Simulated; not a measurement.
**ThRhGe (BaPtSb type): from the first guess to the electronic structure**

Task: find the zero-pressure cell of ThRhGe (BaPtSb type) and describe its electrons. The cell was built by placing the elements on the sites of a structure type; the runs don't test whether it is the stable form.

Method: DFT LDA, scalar-relativistic, plane waves, PAW.

1 further run of the same task is left out (it didn't finish).

### 1 The starting structure

It takes space group P-6m2 (No. 187, hexagonal). The conventional cell has a = 4.362 Å, b = 4.362 Å, c = 4.697 Å, α = 90.00°, β = 90.00°, γ = 120.00°. Around Th (site symmetry -6m2) lie 6 Rh at 3.44 Å and 6 Ge at 3.44 Å. Rh (site symmetry -6m2) is surrounded by 3 Ge at 2.52 Å. Ge (site symmetry -6m2) is surrounded by 3 Rh at 2.52 Å.

Coordinates:

```cif
data_structure
_symmetry_space_group_name_H-M 'P-6m2'
_symmetry_Int_Tables_number 187
_cell_length_a 4.3618
_cell_length_b 4.3618
_cell_length_c 4.6975
_cell_angle_alpha 90.000
_cell_angle_beta 90.000
_cell_angle_gamma 120.000
_cell_volume 77.40
loop_
_atom_site_label
_atom_site_type_symbol
_atom_site_symmetry_multiplicity
_atom_site_Wyckoff_symbol
_atom_site_fract_x
_atom_site_fract_y
_atom_site_fract_z
_atom_site_occupancy
Th1 Th 1 a 0.00000 0.00000 0.00000 1
Rh1 Rh 1 f 0.66667 0.33333 0.50000 1
Ge1 Ge 1 d 0.33333 0.66667 0.50000 1
```

### 2 At the starting volume (LDA, 6×6×4 mesh)

input.yaml

```yaml
crystal:
  lattice:
    - [4.3617831584, 0.0, 0.0]
    - [-2.1808915792, 3.7774150209, 0.0]
    - [0.0, 0.0, 4.6974529097]
  atoms:
    - { symbol: Th, position: [0.0, 0.0, 0.0] }
    - { symbol: Rh, position: [0.6666666667, 0.3333333333, 0.5] }
    - { symbol: Ge, position: [0.3333333333, 0.6666666667, 0.5] }
basis:
  ecutwfc: 420
  ecutrho_ratio: 4
kpoints:
  mp_grid: { grid: [6, 6, 4] }
hamiltonian:
  xc: lda
scf:
  occupations: { method: gaussian, width: 0.05 }
output:
  forces: true
  stress: true
  eigenvalues: true
```

Launch:

```console
$ dft run input.yaml --threads 4 --pin off --max-ram 4096MiB --backend cpu --events-out ev --progress --plain --runs-dir out
```

The log of the run, cut to the lines that bear on the results:

```text
Warning: RAYON_NUM_THREADS=4 ignored (pool sized by the plan → 4); use --threads N
[...]
Pseudopotentials: kind: paw
Pseudopotential: Th, paw, valence charge 12, recommended cutoff 420 eV (normal), Th.paw
Pseudopotential: Rh, paw, valence charge 17, recommended cutoff 420 eV (normal), Rh.paw
Pseudopotential: Ge, paw, valence charge 14, recommended cutoff 420 eV (normal), Ge.paw
Functional definition: SPW92
[...]
Crystal: 3 atoms, lattice volume = 77.396 Å³
Basis set: ecut = 420 eV, 1545 PW (Γ)
Bands: 26, of which v1, the nominal top of the filled ones, is band 22 counted from 1 (21 counted from 0)
Symmetry: 12 space group operations
Space group: P-6m2 (ITA 187), of the structure as read, at distance tolerance 4.3e-5 Å
[...]
SCF iter   7: F=-23368.036448 eV  HF=-23368.036448 eV  |F-HF|=3.54e-8  |Δ(HF+E_count)|=   3.46e-7  Δρ=9.25e-6  dr2=7.97e-8  ethr=2.33e-10  ⟨swp⟩=6.2  Hψ=2546  notcnv=0
[...]
SCF converged after 7 iterations
Free energy (F): -23368.036448 eV
[...]
E sigma→0 (E₀):  -23368.031652 eV
Entropy (-TS):   -0.009592 eV (-3.197 meV/atom)
Fermi energy:    12.296393 eV
[...]
--- Forces (eV/Å), atoms counted from 1 ---
  atom   1  Th    -0.00000000     0.00000000     0.00000000
  atom   2  Rh    -0.00000000    -0.00000000     0.00000000
  atom   3  Ge    -0.00000000    -0.00000000    -0.00000000
[...]
--- Stress (GPa, compression-positive) ---
      -17.369179      -0.000000       0.000000
       -0.000000     -17.369179       0.000000
        0.000000       0.000000     -22.004126
  P = ⅓ Tr σ = -18.9142 GPa (-189.142 kbar)
--- Band table (eV; the first three rows and the last of 21) ---
[... band rows left out ...]
[...]
```

It took 2.4 s on 4 threads of Arm Neoverse N1, shared host; peak memory 0.38 GiB.

Result: volume 25.799 Å³/atom, pressure -18.91 GPa, a metal on this mesh.

### 3 Shape and atoms relaxed at this volume (LDA, 6×6×4 mesh)

input.yaml: that of step 2 with these lines changed.

```diff
@@ -22 +22,5 @@
   eigenvalues: true
+relax:
+  f_tol: 0.04
+  max_steps: 40
+  cell: { stress_tol: 0.4, fix: [volume] }
```

Launch:

```console
$ dft run input.yaml --threads 4 --pin off --max-ram 4096MiB --backend cpu --events-out ev --progress --plain --runs-dir out
```

The log of the run:

```text
Warning: RAYON_NUM_THREADS=4 ignored (pool sized by the plan → 4); use --threads N
Engine: dft, aarch64-unknown-linux-gnu
[... 5 set-up lines as earlier in the session ...]
  exchange = slater_x
  correlation = pw_c
Crystal: 3 atoms, lattice volume = 77.396 Å³
Basis set: ecut = 420 eV, 1545 PW (Γ)
Bands: 26, of which v1, the nominal top of the filled ones, is band 22 counted from 1 (21 counted from 0)
[... 2 set-up lines as earlier in the session ...]
k-points: 21 of 144 (time reversal used)
Non-local potential: Th, projectors of the file, l = 0: 3, l = 1: 2, l = 2: 2, l = 3: 3
Non-local potential: Rh, projectors of the file, l = 0: 3, l = 1: 2, l = 2: 2, l = 3: 1
Non-local potential: Ge, projectors of the file, l = 0: 2, l = 1: 2, l = 2: 3, l = 3: 1
PAW form: soft (Blöchl's): semilocal exchange-correlation on the pseudo side does not see the compensation charge
PAW frozen core: Th, regenerated for the run's functional, and the local potential with it (the file was generated under x = pbe(κ = 0.804, μ = 0.2195149727645171), c = pbe(β = 0.06672455060314922))
PAW frozen core: Rh, regenerated for the run's functional, and the local potential with it (the file was generated under x = pbe(κ = 0.804, μ = 0.2195149727645171), c = pbe(β = 0.06672455060314922))
PAW frozen core: Ge, regenerated for the run's functional, and the local potential with it (the file was generated under x = pbe(κ = 0.804, μ = 0.2195149727645171), c = pbe(β = 0.06672455060314922))
PAW one-centre angular grid: Th, 590 points (default); XC on 64 Gauss nodes
PAW one-centre angular grid: Rh, 590 points (default); XC on 64 Gauss nodes
PAW one-centre angular grid: Ge, 590 points (default); XC on 64 Gauss nodes
Initial density: superposition of atomic densities (neutral atoms: chi_scale 0, normalization atom), corrected by the library's trained network
Initial wavefunctions: pseudopotential atomic-orbital guess
Functional: x = slater, c = lda
SCF iter   1: F=—  HF=-23368.043890 eV  |F-HF|=—  |Δ(HF+E_count)|=         —  Δρ=8.48e-3  dr2=6.21e-2  ethr=1.77e-3  ⟨swp⟩=4.2  Hψ=1887  notcnv=0
preconditioner: auto → Kerker (q_TF=auto, 2.474 Å⁻¹)  [metal: Δε(μ)=0.027 eV  Ē_g=13.075 eV  σ=0.050 eV  W_gap=0.29  n_scr=20 (ndim 8)  ℏωp=24.2 eV  f_vac=0.000  D(μ)=7.40/eV (n_scr^D=84)]
SCF iter   2: F=—  HF=-23368.038502 eV  |F-HF|=—  |Δ(HF+E_count)|=   5.39e-3  Δρ=3.85e-3  dr2=1.04e-2  ethr=1.44e-4  ⟨swp⟩=2.1  Hψ=796  notcnv=0  defer=10
SCF iter   3: F=—  HF=-23368.036681 eV  |F-HF|=—  |Δ(HF+E_count)|=   1.82e-3  Δρ=9.88e-4  dr2=8.50e-4  ethr=2.43e-5  ⟨swp⟩=2.0  Hψ=799  notcnv=0  defer=10
SCF iter   4: F=—  HF=-23368.036494 eV  |F-HF|=—  |Δ(HF+E_count)|=   1.87e-4  Δρ=3.24e-4  dr2=1.01e-4  ethr=1.98e-6  ⟨swp⟩=2.0  Hψ=854  notcnv=0  defer=10
SCF iter   5: F=—  HF=-23368.036454 eV  |F-HF|=—  |Δ(HF+E_count)|=   3.96e-5  Δρ=1.43e-4  dr2=2.30e-5  ethr=2.36e-7  ⟨swp⟩=2.0  Hψ=864  notcnv=0  defer=10
SCF iter   6: F=—  HF=-23368.036449 eV  |F-HF|=—  |Δ(HF+E_count)|=   5.67e-6  Δρ=4.17e-5  dr2=2.30e-6  ethr=5.35e-8  ⟨swp⟩=2.0  Hψ=808  notcnv=0  defer=10
SCF iter   7: F=-23368.036448 eV  HF=-23368.036448 eV  |F-HF|=3.54e-8  |Δ(HF+E_count)|=   3.46e-7  Δρ=9.25e-6  dr2=7.97e-8  ethr=2.33e-10  ⟨swp⟩=6.2  Hψ=2546  notcnv=0
SCF 1 converged in 7 iterations: F = -23368.036448 eV  dr2 = 7.97e-8
relax step   1: F+E_penalty+E_count = -23368.03644813 eV  Δ(F+E_penalty+E_count) = +0.000e0 eV  max|allowed force component| = 1.384e-16 eV/Å  Δτ_max = 0.0000 Å  P = -18.914 GPa  Ω = 77.396 Å³  fix = [volume]  reactions: volume -18.914 GPa  (7 SCF iters, dr2 threshold 1.00e-7 eV, accepted)
[... 13 lines left out ...]
relax step   2: F+E_penalty+E_count = -23368.10402766 eV  Δ(F+E_penalty+E_count) = -6.758e-2 eV  max|allowed force component| = 5.705e-17 eV/Å  Δτ_max = 0.0000 Å  P = -19.667 GPa  Ω = 77.396 Å³  energy of the carried Pulay correction = +1.136e-5 eV  fix = [volume]  reactions: volume -19.667 GPa  (7 SCF iters, dr2 threshold 3.00e-7 eV, accepted)
[... 11 lines left out ...]
relax step   3: F+E_penalty+E_count = -23368.10910905 eV  Δ(F+E_penalty+E_count) = -5.081e-3 eV  max|allowed force component| = 1.897e-16 eV/Å  Δτ_max = 0.0000 Å  P = -20.461 GPa  Ω = 77.396 Å³  energy of the carried Pulay correction = +2.392e-5 eV  fix = [volume]  reactions: volume -20.461 GPa  (7 SCF iters, dr2 threshold 3.00e-7 eV, accepted)
[... 9 lines left out ...]
relax step   4: F+E_penalty+E_count = -23368.11648963 eV  Δ(F+E_penalty+E_count) = -7.381e-3 eV  max|allowed force component| = 5.782e-17 eV/Å  Δτ_max = 0.0000 Å  P = -20.209 GPa  Ω = 77.396 Å³  energy of the carried Pulay correction = +1.934e-5 eV  fix = [volume]  reactions: volume -20.209 GPa  (6 SCF iters, dr2 threshold 3.00e-7 eV, accepted)
[... 11 lines left out ...]
relax step   5: F+E_penalty+E_count = -23368.11665023 eV  Δ(F+E_penalty+E_count) = -1.606e-4 eV  max|allowed force component| = 9.946e-17 eV/Å  Δτ_max = 0.0000 Å  P = -20.200 GPa  Ω = 77.396 Å³  fix = [volume]  reactions: volume -20.200 GPa  stress off target by 2.95e-1 GPa on what of the cell is left free  SCF on the basis re-selected at this cell (its energy is not comparable with the rows above)  (6 SCF iters)
basis re-selected at this cell: Δ(F+E_penalty+E_count) = -1.606e-4 eV, ΔP = +0.009 GPa vs the last step (what re-selecting the basis moved, of the pressure what is left beyond the Pulay correction that the steps carried, after the strain that the cell walked since its last selection, with what the two solves' SCF thresholds leave and, on support functions, any second-order correction that the steps lacked; it is no measure of the basis error at this ecutwfc). The dense FFT grid was sized anew with the basis: this SCF ran on 32×32×30 points, the steps before it on 30×30×32, so part of this shift can come from that change (see relax.cell in the input reference). This SCF's stress stands 2.95e-1 GPa from its target on what of the cell is left free (relax.cell.stress_tol is 4.00e-1 GPa) and its largest allowed force component is 9.95e-17 eV/Å (relax.f_tol is 4.00e-2 eV/Å): within both
SCF converged after 6 iterations
Free energy (F): -23368.116650 eV
Harris-Foulkes:  -23368.116650 eV  (|F-HF|=4.37e-11)
Internal energy: -23368.110886 eV  (E = F + TS)
E sigma→0 (E₀):  -23368.113768 eV
Entropy (-TS):   -0.005764 eV (-1.921 meV/atom)
Fermi energy:    12.231145 eV
--- Per-component energies (eV) ---
  E_band       = -374.892239
  E_kinetic    = 901.244740
  E_local      = -5407.881538  (includes V_loc(G=0)·N_el)
  E_nonlocal   = 944.557767
  E_hartree    = 2172.431157
  E_xc         = -677.067568
  E_vxc        = -515.660524  (∫ρ·V_xc dr)
  E_paw        = -17096.285712  (= ΣΔE_a)
  E_vpaw       = -642.015922  (= ΣTr[D̂ρ^β])
  E_aug_tail   = 0.001078  (compensation charges beyond the density's cutoff)
  E_ewald      = -4207.882497
  E_core_change = 2.771687  (= ΣΔE_core)
  E_smearing   = -0.005764  (= −TS)
  E_closure    = -0.000000  (closes the sum)
  Σ components = -23368.116650   (vs F -23368.116650, Δ=0.00e0)
--- Forces (eV/Å), atoms counted from 1 ---
  atom   1  Th    -0.00000000    -0.00000000     0.00000000
  atom   2  Rh    -0.00000000    -0.00000000     0.00000000
  atom   3  Ge    -0.00000000     0.00000000     0.00000000
  max |Σ_I F_I| component: 9.02e-17 eV/Å
--- Stress (GPa, compression-positive) ---
      -20.347425      -0.000000      -0.000000
       -0.000000     -20.347425       0.000000
       -0.000000       0.000000     -19.904492
  P = ⅓ Tr σ = -20.1998 GPa (-201.998 kbar)
--- Band table (eV; the first three rows and the last of 21) ---
  k-point 0: bands = ["-65.3581", "-33.3594", "-33.3594", "-33.2557", "-28.0026", "-11.6962", "-11.6837", "-11.6837", "-11.6603", "-11.6603", "-5.5811", "-5.5811", "-5.5654", "3.1304", "9.0940", "9.0940", "9.3944", "10.4633", "10.4633", "12.1109", "12.2280", "12.5141", "12.5141", "13.9022", "14.0172", "14.0172"]
[... 3 lines left out ...]
--- Relaxed structure (4 steps of the walk, 4 accepted, 1 SCFs on fresh bases) ---
  F+E_penalty+E_count = -23368.11665023 eV   max|allowed force component| = 9.946e-17 eV/Å   (the final SCF, on the basis selected at the relaxed cell)
  cell:  # Å, volume = 77.3965 Å³
    - [4.501137764048698, 7.498708913927653e-18, 2.499569637975889e-18]
    - [-2.250568882024349, 3.898099649599659, -1.2497848189879423e-18]
    - [2.6919290213704646e-18, 2.547477931004559e-33, 4.411090488583599]
  atoms:
    - { symbol: Th, position: [3.2721077210091914e-34, 8.01603699944495e-34, -1.6470960348168333e-34] }
    - { symbol: Rh, position: [0.6666666666666666, 0.33333333333333337, 0.5] }
    - { symbol: Ge, position: [0.33333333333333337, 0.6666666666666667, 0.5] }
```

Run time: 14 s. Hardware: 4 threads of Arm Neoverse N1, shared host; peak memory 0.41 GiB.

Relaxation path:

| step | energy from step 1 (meV/atom) | largest force component (eV/Å) | pressure (GPa) | volume (Å³/atom) |
| --- | --- | --- | --- | --- |
| 1 | 0.0 | 0.000 | -18.91 | 25.799 |
| 2 | -22.5 | 0.000 | -19.67 | 25.799 |
| 3 | -24.2 | 0.000 | -20.46 | 25.799 |
| 4 | -26.7 | 0.000 | -20.21 | 25.799 |
| 5 | -26.7 | 0.000 | -20.20 | 25.799 |

Step 1 is the start. Step 5 repeats the geometry before it on a plane-wave basis chosen anew for the final cell, which shifts the energy by -0.1 meV/atom.

Result: volume 25.799 Å³/atom, pressure -20.20 GPa, metallic.

### 4 Next volume: 24.509 Å³/atom, shape and atoms relaxed (LDA, 6×6×4 mesh)

input.yaml: that of step 3 with these lines changed.

```diff
@@ -2,5 +2,5 @@
   lattice:
-    - [4.3617831584, 0.0, 0.0]
-    - [-2.1808915792, 3.7774150209, 0.0]
-    - [0.0, 0.0, 4.6974529097]
+    - [4.4248325524, 0.0, 0.0]
+    - [-2.2124162762, 3.8320173979, 0.0]
+    - [0.0, 0.0, 4.3363117968]
   atoms:
```

Launch:

```console
$ dft run input.yaml --threads 4 --pin off --max-ram 4096MiB --backend cpu --events-out ev --progress --plain --runs-dir out
```

The log of the run:

```text
Warning: RAYON_NUM_THREADS=4 ignored (pool sized by the plan → 4); use --threads N
[... 8 set-up lines as earlier in the session ...]
Crystal: 3 atoms, lattice volume = 73.527 Å³
Basis set: ecut = 420 eV, 1461 PW (Γ)
Bands: 26, of which v1, the nominal top of the filled ones, is band 22 counted from 1 (21 counted from 0)
[... 1 set-up line as earlier in the session ...]
Space group: P-6m2 (ITA 187), of the structure as read, at distance tolerance 4.2e-5 Å
k-points: 21 of 144 (time reversal used)
[... 13 set-up lines as earlier in the session ...]
SCF iter   1: F=—  HF=-23368.580709 eV  |F-HF|=—  |Δ(HF+E_count)|=         —  Δρ=7.72e-3  dr2=4.23e-2  ethr=1.77e-3  ⟨swp⟩=4.1  Hψ=1897  notcnv=0
preconditioner: auto → Resta (q_TF=auto, 2.495 Å⁻¹)  ε∞=4.5  [insulator: Δε(μ)=0.048 eV  Ē_g=13.224 eV  σ=0.050 eV  W_gap=0.50  n_scr=20 (ndim 8)  ℏωp=24.9 eV  f_vac=0.000  D(μ)=4.06/eV (n_scr^D=28)  ε∞_Penn≈4.5]
SCF iter   2: F=—  HF=-23368.575921 eV  |F-HF|=—  |Δ(HF+E_count)|=   4.79e-3  Δρ=3.59e-3  dr2=7.25e-3  ethr=9.85e-5  ⟨swp⟩=2.1  Hψ=804  notcnv=0  defer=10
preconditioner: auto → Kerker (q_TF=auto, 2.495 Å⁻¹)  [metal: Δε(μ)=0.047 eV  Ē_g=13.244 eV  σ=0.050 eV  W_gap=0.49  n_scr=20 (ndim 8)  ℏωp=24.9 eV  f_vac=0.000  D(μ)=4.03/eV (n_scr^D=28)]
SCF iter   3: F=—  HF=-23368.574632 eV  |F-HF|=—  |Δ(HF+E_count)|=   1.29e-3  Δρ=6.97e-4  dr2=2.56e-4  ethr=1.69e-5  ⟨swp⟩=2.0  Hψ=799  notcnv=0  defer=10
SCF iter   4: F=—  HF=-23368.574599 eV  |F-HF|=—  |Δ(HF+E_count)|=   3.29e-5  Δρ=2.14e-4  dr2=3.45e-5  ethr=5.96e-7  ⟨swp⟩=2.0  Hψ=863  notcnv=0  defer=10
SCF iter   5: F=—  HF=-23368.574594 eV  |F-HF|=—  |Δ(HF+E_count)|=   5.14e-6  Δρ=9.09e-5  dr2=8.10e-6  ethr=8.01e-8  ⟨swp⟩=2.0  Hψ=838  notcnv=0  defer=10
SCF iter   6: F=—  HF=-23368.574592 eV  |F-HF|=—  |Δ(HF+E_count)|=   2.07e-6  Δρ=2.59e-5  dr2=7.71e-7  ethr=1.88e-8  ⟨swp⟩=2.0  Hψ=808  notcnv=0  defer=10
SCF iter   7: F=-23368.574592 eV  HF=-23368.574592 eV  |F-HF|=1.41e-8  |Δ(HF+E_count)|=   1.37e-7  Δρ=5.48e-6  dr2=3.28e-8  ethr=2.33e-10  ⟨swp⟩=7.5  Hψ=2384  notcnv=0
SCF 1 converged in 7 iterations: F = -23368.574592 eV  dr2 = 3.28e-8
relax step   1: F+E_penalty+E_count = -23368.57459185 eV  Δ(F+E_penalty+E_count) = +0.000e0 eV  max|allowed force component| = 1.018e-16 eV/Å  Δτ_max = 0.0000 Å  P = -17.547 GPa  Ω = 73.527 Å³  fix = [volume]  reactions: volume -17.547 GPa  (7 SCF iters, dr2 threshold 1.00e-7 eV, accepted)
[... 12 lines left out ...]
relax step   2: F+E_penalty+E_count = -23368.57535542 eV  Δ(F+E_penalty+E_count) = -7.636e-4 eV  max|allowed force component| = 3.392e-17 eV/Å  Δτ_max = 0.0000 Å  P = -17.661 GPa  Ω = 73.527 Å³  energy of the carried Pulay correction = +3.003e-6 eV  fix = [volume]  reactions: volume -17.661 GPa  (6 SCF iters, dr2 threshold 3.00e-7 eV, accepted)
[... 12 lines left out ...]
relax step   3: F+E_penalty+E_count = -23368.57535799 eV  Δ(F+E_penalty+E_count) = -2.576e-6 eV  max|allowed force component| = 3.392e-17 eV/Å  Δτ_max = 0.0000 Å  P = -17.661 GPa  Ω = 73.527 Å³  fix = [volume]  reactions: volume -17.661 GPa  stress off target by 4.17e-2 GPa on what of the cell is left free  SCF on the basis re-selected at this cell (its energy is not comparable with the rows above)  (6 SCF iters)
basis re-selected at this cell: Δ(F+E_penalty+E_count) = -2.576e-6 eV, ΔP = -0.000 GPa vs the last step (what re-selecting the basis moved, of the pressure what is left beyond the Pulay correction that the steps carried, after the strain that the cell walked since its last selection, with what the two solves' SCF thresholds leave and, on support functions, any second-order correction that the steps lacked; it is no measure of the basis error at this ecutwfc). This SCF's stress stands 4.17e-2 GPa from its target on what of the cell is left free (relax.cell.stress_tol is 4.00e-1 GPa) and its largest allowed force component is 3.39e-17 eV/Å (relax.f_tol is 4.00e-2 eV/Å): within both
SCF converged after 6 iterations
Free energy (F): -23368.575358 eV
Harris-Foulkes:  -23368.575358 eV  (|F-HF|=0.00e0)
Internal energy: -23368.569884 eV  (E = F + TS)
E sigma→0 (E₀):  -23368.572621 eV
Entropy (-TS):   -0.005474 eV (-1.825 meV/atom)
Fermi energy:    13.039732 eV
--- Per-component energies (eV) ---
  E_band       = -340.997586
  E_kinetic    = 904.330396
  E_local      = -5290.532798  (includes V_loc(G=0)·N_el)
  E_nonlocal   = 944.753167
  E_hartree    = 2130.204240
  E_xc         = -678.683740
  E_vxc        = -517.757929  (∫ρ·V_xc dr)
  E_paw        = -17096.414919  (= ΣΔE_a)
  E_vpaw       = -642.200043  (= ΣTr[D̂ρ^β])
  E_aug_tail   = 0.001019  (compensation charges beyond the density's cutoff)
  E_ewald      = -4284.998935
  E_core_change = 2.771687  (= ΣΔE_core)
  E_smearing   = -0.005474  (= −TS)
  E_closure    = -0.000000  (closes the sum)
  Σ components = -23368.575358   (vs F -23368.575358, Δ=0.00e0)
--- Forces (eV/Å), atoms counted from 1 ---
  atom   1  Th    -0.00000000     0.00000000     0.00000000
  atom   2  Rh     0.00000000     0.00000000     0.00000000
  atom   3  Ge     0.00000000    -0.00000000    -0.00000000
  max |Σ_I F_I| component: 3.70e-17 eV/Å
--- Stress (GPa, compression-positive) ---
      -17.640278      -0.000000      -0.000000
       -0.000000     -17.640278       0.000000
       -0.000000       0.000000     -17.702755
  P = ⅓ Tr σ = -17.6611 GPa (-176.611 kbar)
--- Band table (eV; the first three rows and the last of 21) ---
  k-point 0: bands = ["-64.6157", "-32.6244", "-32.6244", "-32.5188", "-27.0042", "-10.8604", "-10.8477", "-10.8477", "-10.8257", "-10.8257", "-4.6095", "-4.6095", "-4.5938", "3.7357", "9.7201", "9.7201", "10.0233", "11.1440", "11.1440", "12.9691", "13.0149", "13.2965", "13.2965", "14.8613", "14.9971", "14.9971"]
[... 3 lines left out ...]
--- Relaxed structure (2 steps of the walk, 2 accepted, 1 SCFs on fresh bases) ---
  F+E_penalty+E_count = -23368.57535799 eV   max|allowed force component| = 3.392e-17 eV/Å   (the final SCF, on the basis selected at the relaxed cell)
  cell:  # Å, volume = 73.5267 Å³
    - [4.436193198610796, 0.0, 2.0967630507226725e-19]
    - [-2.218096599305398, 3.841856006092695, -1.0483815253613344e-19]
    - [2.054816367452551e-19, 1.993483824681026e-34, 4.314130515365764]
  atoms:
    - { symbol: Th, position: [2.0103561590821856e-34, 4.020712318164371e-34, 6.168612465809731e-36] }
    - { symbol: Rh, position: [0.6666666666666666, 0.33333333333333326, 0.5] }
    - { symbol: Ge, position: [0.33333333333333326, 0.6666666666666665, 0.5] }
```

Wall time 7.6 s (4 threads of Arm Neoverse N1, shared host); peak memory 0.4 GiB.

The steps of the relaxation:

| step | energy from step 1 (meV/atom) | largest force component (eV/Å) | pressure (GPa) | volume (Å³/atom) |
| --- | --- | --- | --- | --- |
| 1 | 0.0 | 0.000 | -17.55 | 24.509 |
| 2 | -0.3 | 0.000 | -17.66 | 24.509 |
| 3 | -0.3 | 0.000 | -17.66 | 24.509 |

Step 1 is the start. Step 3 repeats the geometry before it on a plane-wave basis chosen anew for the final cell, which leaves the energy as it was. The run keeps the 12 symmetry operations that it found, so it can't reach a distortion that breaks them.

Read off: volume 24.509 Å³/atom, pressure -17.66 GPa, no gap.

(Continued in part 2 of 4.)
